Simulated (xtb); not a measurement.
# C3H10GeO (Ge(OH)Me3) at GFN2-xTB, part 2 of 2

xtb 6.7.1. Earlier steps stand in the parts before.

### 3 The doublet cation at the same level

xtb.inp reads:

```
$chrg 1
$spin 1
$end
```

coord reads:

```
$coord
     -0.047602201079      0.084848702996      0.443764385846  ge
     -0.108092334329      0.238388950622      3.783609646726  o
      0.737711284531     -1.082094973483      4.672423432182  h
      3.558864518724      0.039646454095     -0.657227848884  c
      3.694792518868      0.202654229605     -2.695580933211  h
      4.478291867399     -1.708066752265     -0.093257984250  h
      4.578428454743      1.607835678615      0.186931708248  h
     -1.857846444903      3.211910802243     -0.517444807445  c
     -2.108934355082      3.330925753572     -2.550714528497  h
     -0.807971301845      4.858863811638      0.109887574147  h
     -3.704203354969      3.251765126211      0.375186224783  h
     -1.843012094825     -3.058446143662     -0.613764148017  c
     -3.710911882711     -3.126835332112      0.233324484608  h
     -0.805722527757     -4.730872661217     -0.026134912304  h
     -2.053792146766     -3.120504749595     -2.651002293931  h
$end
```

Run with:

```console
$ xtb --gfn2 --json -I xtb.inp --grad -- coord | tee run.log
```

Output:

```text
* xtb version 6.7.1
   ID    Z sym.   atoms
    1   32 ge     1
    2    8 o      2
    3    1 h      3, 5-7, 9-11, 13-15
    4    6 c      4, 8, 12

           -------------------------------------------------
          |                Calculation Setup                |
           -------------------------------------------------

          program call               : xtb --gfn2 --json -I xtb.inp --grad -- coord
          coordinate file            : coord
          omp threads                :                     1

           -------------------------------------------------
          |                 G F N 2 - x T B                 |
           -------------------------------------------------

      * Hamiltonian:
        H0-scaling (s, p, d)           1.850000    2.230000    2.230000
        zeta-weighting                 0.500000
      * Dispersion:
        s8                             2.700000
        a1                             0.520000
        a2                             5.000000
        s9                             5.000000
      * Repulsion:
        kExp                           1.500000    1.000000
        rExp                           1.000000
      * Coulomb:
        alpha                          2.000000
        third order                    shell-resolved
        anisotropic                    true
        a3                             3.000000
        a5                             4.000000
        cn-shift                       1.200000
        cn-exp                         4.000000
        max-rad                        5.000000

          ...................................................
          :                      SETUP                      :
          :.................................................:
          :  # basis functions                  36          :
          :  # atomic orbitals                  35          :
          :  # shells                           21          :
          :  # electrons                        31          :
          :  max. iterations                   250          :
          :  Hamiltonian                  GFN2-xTB          :
          :  restarted?                      false          :
          :  GBSA solvation                  false          :
          :  PC potential                    false          :
          :  electronic temp.          300.0000000     K    :
          :  accuracy                    1.0000000          :
          :  -> integral cutoff          0.2500000E+02      :
          :  -> integral neglect         0.1000000E-07      :
          :  -> SCF convergence          0.1000000E-05 Eh   :
          :  -> wf. convergence          0.1000000E-03 e    :
          :  Broyden damping             0.4000000          :
          :  net charge                          1          :
          :  unpaired electrons                  1          :
          ...................................................

 iter      E             dE          RMSdq      gap      omega  full diag
   1    -16.7494916 -0.167495E+02  0.584E+00    7.57       0.0  T
   2    -16.2713513  0.478140E+00  0.696E+00    8.67       1.0  T
   3    -17.1928425 -0.921491E+00  0.231E+00    7.68       1.0  T
   4    -17.1455943  0.472482E-01  0.249E+00    7.58       1.0  T
   5    -17.2108805 -0.652862E-01  0.817E-01    7.75       1.0  T
   6    -17.2045194  0.636111E-02  0.962E-01    7.80       1.0  T
   7    -17.2080444 -0.352507E-02  0.850E-01    7.75       1.0  T
   8    -17.2160307 -0.798632E-02  0.413E-01    7.77       1.0  T
   9    -17.2167165 -0.685763E-03  0.291E-01    7.77       1.0  T
  10    -17.2171750 -0.458445E-03  0.809E-02    7.78       1.0  T
  11    -17.2172108 -0.358871E-04  0.521E-02    7.78       1.0  T
  12    -17.2172193 -0.849861E-05  0.273E-02    7.77       1.0  T
  13    -17.2172272 -0.782442E-05  0.946E-03    7.77       2.7  T
  14    -17.2172273 -0.121443E-06  0.801E-03    7.77       3.2  T
  15    -17.2172279 -0.601912E-06  0.182E-03    7.77      14.2  T
  16    -17.2172279 -0.137986E-07  0.103E-03    7.77      25.0  T
  17    -17.2172279 -0.100366E-07  0.298E-04    7.77      86.7  T
  18    -17.2172279 -0.706422E-09  0.975E-05    7.77     264.7  T

   *** convergence criteria satisfied after 18 iterations ***

         #    Occupation            Energy/Eh            Energy/eV
      -------------------------------------------------------------
         1        2.0000           -0.8766053             -23.8536
       ...           ...                  ...                  ...
        10        2.0000           -0.6633093             -18.0496
        11        2.0000           -0.6530987             -17.7717
        12        2.0000           -0.6510690             -17.7165
        13        2.0000           -0.6447924             -17.5457
        14        2.0000           -0.6435190             -17.5110
        15        1.6370           -0.6052504             -16.4697
        16        1.3630           -0.6041815             -16.4406 (HOMO)
        17                         -0.3185089              -8.6671 (LUMO)
        18                         -0.2392808              -6.5112
        19                         -0.2043254              -5.5600
        20                         -0.2009934              -5.4693
        21                         -0.0410682              -1.1175
       ...                                ...                  ...
        35                          0.8616629              23.4470
      -------------------------------------------------------------
                  HL-Gap            0.2856726 Eh            7.7735 eV
             Fermi-level           -0.5330306 Eh          -14.5045 eV

 SCC (total)                   0 d,  0 h,  0 min,  0.013 sec
 SCC setup                      ...        0 min,  0.000 sec (  0.919%)
 Dispersion                     ...        0 min,  0.000 sec (  0.579%)
 classical contributions        ...        0 min,  0.000 sec (  0.223%)
 integral evaluation            ...        0 min,  0.001 sec ( 10.142%)
 iterations                     ...        0 min,  0.008 sec ( 60.950%)
 molecular gradient             ...        0 min,  0.003 sec ( 26.063%)
 printout                       ...        0 min,  0.000 sec (  1.021%)

         :::::::::::::::::::::::::::::::::::::::::::::::::::::
         ::                     SUMMARY                     ::
         :::::::::::::::::::::::::::::::::::::::::::::::::::::
         :: total energy             -17.021158078641 Eh    ::
         :: gradient norm              0.043668471278 Eh/a0 ::
         :: HOMO-LUMO gap              7.773547046495 eV    ::
         ::.................................................::
         :: SCC energy               -17.217187952836 Eh    ::
         :: -> isotropic ES            0.090908965568 Eh    ::
         :: -> anisotropic ES         -0.008749752825 Eh    ::
         :: -> anisotropic XC          0.010277757762 Eh    ::
         :: -> dispersion             -0.006869239046 Eh    ::
         :: repulsion energy           0.196029874195 Eh    ::
         :: add. restraining           0.000000000000 Eh    ::
         :: total charge               1.000000000000 e     ::
         :::::::::::::::::::::::::::::::::::::::::::::::::::::

           -------------------------------------------------
          |                Property Printout                |
           -------------------------------------------------

    * Orbital Energies and Occupations

         #    Occupation            Energy/Eh            Energy/eV
      -------------------------------------------------------------
         1        2.0000           -0.8766053             -23.8536
       ...           ...                  ...                  ...
         4        2.0000           -0.7700945             -20.9553
         5        2.0000           -0.7536542             -20.5080
         6        2.0000           -0.7214378             -19.6313
         7        2.0000           -0.6739341             -18.3387
         8        2.0000           -0.6689872             -18.2041
         9        2.0000           -0.6674357             -18.1618
        10        2.0000           -0.6633093             -18.0496
        11        2.0000           -0.6530987             -17.7717
        12        2.0000           -0.6510690             -17.7165
        13        2.0000           -0.6447924             -17.5457
        14        2.0000           -0.6435190             -17.5110
        15        1.6370           -0.6052504             -16.4697
        16        1.3630           -0.6041815             -16.4406 (HOMO)
        17                         -0.3185089              -8.6671 (LUMO)
        18                         -0.2392808              -6.5112
        19                         -0.2043254              -5.5600
        20                         -0.2009934              -5.4693
        21                         -0.0410682              -1.1175
        22                         -0.0331743              -0.9027
        23                         -0.0179757              -0.4891
        24                          0.0023029               0.0627
        25                          0.0033973               0.0924
        26                          0.0130514               0.3551
        27                          0.0174048               0.4736
       ...                                ...                  ...
        35                          0.8616629              23.4470
      -------------------------------------------------------------
                  HL-Gap            0.2856726 Eh            7.7735 eV
             Fermi-level           -0.5330306 Eh          -14.5045 eV

     #   Z          covCN         q      C6AA      α(0)
     1  32 ge       3.432     0.316   170.236    23.680
     2   8 o        1.585    -0.396    20.819     6.157
     3   1 h        0.809     0.353     0.581     1.197
     4   6 c        3.657    -0.132    23.358     6.937
     5   1 h        0.925     0.119     1.620     1.990
     6   1 h        0.925     0.123     1.590     1.972
     7   1 h        0.925     0.130     1.532     1.935
     8   6 c        3.660    -0.137    23.440     6.947
     9   1 h        0.925     0.112     1.681     2.027
    10   1 h        0.925     0.132     1.520     1.928
    11   1 h        0.925     0.133     1.511     1.922
    12   6 c        3.657    -0.129    23.309     6.930
    13   1 h        0.925     0.132     1.522     1.929
    14   1 h        0.925     0.124     1.580     1.966
    15   1 h        0.925     0.120     1.614     1.987

 Mol. C6AA /au·bohr⁶  :       1927.540468
 Mol. C8AA /au·bohr⁸  :      69610.764827
 Mol. α(0) /au        :         69.504547

Wiberg/Mayer (AO) data.
largest (>0.10) Wiberg bond orders for each atom

 ---------------------------------------------------------------------------
     #   Z sym  total        # sym  WBO       # sym  WBO       # sym  WBO
 ---------------------------------------------------------------------------
     1  32 ge   3.687 --     2 o    1.192     8 c    0.777     4 c    0.713
                            12 c    0.706
     2   8 o    2.243 --     1 ge   1.192     3 h    0.846
     3   1 h    0.873 --     2 o    0.846
     4   6 c    3.716 --     5 h    0.950     6 h    0.938     7 h    0.936
                             1 ge   0.713
     5   1 h    0.981 --     4 c    0.950
     6   1 h    0.975 --     4 c    0.938
     7   1 h    0.976 --     4 c    0.936
     8   6 c    3.751 --     9 h    0.948    11 h    0.929    10 h    0.928
                             1 ge   0.777
     9   1 h    0.983 --     8 c    0.948
    10   1 h    0.972 --     8 c    0.928
    11   1 h    0.971 --     8 c    0.929
    12   6 c    3.711 --    15 h    0.950    14 h    0.938    13 h    0.937
                             1 ge   0.706
    13   1 h    0.975 --    12 c    0.937
    14   1 h    0.975 --    12 c    0.938
    15   1 h    0.981 --    12 c    0.950
 ---------------------------------------------------------------------------

Topologies differ in total number of bonds
Writing topology from bond orders to xtbtopo.mol

molecular dipole:
                 x           y           z       tot (Debye)
 q only:        0.228      -0.400      -0.295
   full:        0.334      -0.580      -0.389       1.969
molecular quadrupole (traceless):
                xx          xy          yy          xz          yz          zz
 q only:        2.301      -0.351       2.644       1.831      -2.930      -4.945
  q+dip:        2.475      -0.409       2.863       2.290      -3.682      -5.337
   full:        2.559      -0.330       2.857       2.475      -3.966      -5.416

           -------------------------------------------------
          | TOTAL ENERGY              -17.021158078641 Eh   |
          | GRADIENT NORM               0.043668471278 Eh/α |
          | HOMO-LUMO GAP               7.773547046495 eV   |
           -------------------------------------------------

------------------------------------------------------------------------
------------------------------------------------------------------------
 total:
 * wall-time:     0 d,  0 h,  0 min,  0.024 sec
 *  cpu-time:     0 d,  0 h,  0 min,  0.024 sec
 * ratio c/w:     1.000 speedup
 SCF:
 * wall-time:     0 d,  0 h,  0 min,  0.013 sec
 *  cpu-time:     0 d,  0 h,  0 min,  0.013 sec
 * ratio c/w:     1.000 speedup
```

Standard error:

```text
normal termination of xtb
```

It took 0.05 s on 1 thread of Intel Xeon Platinum 8259CL at 2.50GHz (Skylake/Cascade Lake), shared host.

### 4 Results

What follows sums up all 2 parts.

Level: GFN2-xTB.

| quantity | value |
| --- | --- |
| singlet C3H10GeO: total energy | -17.52106 Eh |
| singlet C3H10GeO: dipole moment | 1.81 D |
| singlet C3H10GeO: HOMO energy | -10.76 eV |
| singlet C3H10GeO: LUMO energy | -2.97 eV |
| singlet C3H10GeO: HOMO–LUMO gap | 7.79 eV |
| singlet C3H10GeO: dispersion energy | -21.16 kJ/mol |
| singlet C3H10GeO: largest force on an atom | 0.020 eV/Å |
| singlet C3H10GeO: mean polarisability (D4 model) | 74.3 bohr³ |
| doublet cation: total energy | -17.02116 Eh |
| doublet cation: HOMO energy (partly filled) | -16.44 eV |
| doublet cation: LUMO energy | -8.67 eV |
| doublet cation: dispersion energy | -18.04 kJ/mol |
| doublet cation: largest force on an atom | 1.142 eV/Å |
| doublet cation: mean polarisability (D4 model) | 69.5 bohr³ |
| vertical ionisation energy (to the doublet cation) | 13.603 eV |

What this shows: The vertical ionisation energy comes to 13.60 eV (314 kcal/mol). xTB total energies overstate such differences by several eV unless an empirical shift is taken off; none is applied here. Mulliken charges (singlet C3H10GeO) run from -0.48 on O2 to +0.30 on H3.
